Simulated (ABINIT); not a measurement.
## TbO: single point with PBEsol+U

Crystal: TbO.

```
CELL_PARAMETERS angstrom
2.78384 0.00000 0.00000
0.00000 2.78384 0.00000
0.00000 0.00000 2.78384
ATOMIC_POSITIONS crystal
Tb 0.00000 0.00000 0.00000
O 0.50000 0.50000 0.50000
```

The cell comes from a database or a generator and needn't be the stable form of this composition.

| Quantity | Value |
| --- | --- |
| Program | ABINIT 10.8.3 (patched build) |
| Task | single point |
| Functional | PBEsol |
| Potentials or basis | JTH PAW PBE v2.0 |
| Cutoff | 680 eV |
| k mesh | 7 × 7 × 7 |
| Occupations | gaussian, width 0.05 eV |
| Spin | collinear spin, ferromagnetic start |
| Starting moments | [6.0, 0.0] μB |
| Hubbard terms | Tb f U = 3 eV |

```json
{
 "Pressure": "44.0 GPa",
 "Band gap on the k mesh": "none (metal or under the smearing width)",
 "Net moment": "6.07 μB per cell",
 "Site moments": "Tb +5.99; O +0.01 μB",
 "Valence electrons inside the program's atomic spheres": "Tb 17.09; O 4.57"
}
```

Levels at points of the mesh, in eV from the Fermi level:
Spin up:
| k point | band 13 | band 14 | band 15 | band 16 | band 17 | band 18 | band 19 | band 20 |
| --- | --- | --- | --- | --- | --- | --- | --- | --- |
| (0.00, 0.00, 0.00) | -3.85 | -3.85 | -3.85 | -3.02 | -3.02 | 2.93 | 7.90 | 7.90 |
Spin down:
```tsv
k point	band 8	band 9	band 10	band 11	band 12	band 13
(0.00, 0.00, 0.00)	-4.44	-2.34	-2.34	0.68	0.68	0.68
```

Eigenvalues of the final occupation matrices:
| site | spin | trace | eigenvalues |
| --- | --- | --- | --- |
| atom 1 | 1 | 6.96 | 0.99 0.99 0.99 0.99 0.99 0.99 1.00 |
| atom 1 | 2 | 1.16 | 0.01 0.01 0.01 0.03 0.37 0.37 0.37 |

Run time: 96 s on 1 thread of Arm Neoverse V1 (shared host), peak memory 0.15 GiB.

Caveat: the magnetic or orbital state may not be the lowest; the pressure on the cell as given is tens of GPa; the PAW data sets were made with another functional, which shifts forces and pressure a little; spin-orbit coupling is left out, which moves the levels of the heavy elements. The state reached can hang on the start; a lower one may exist.
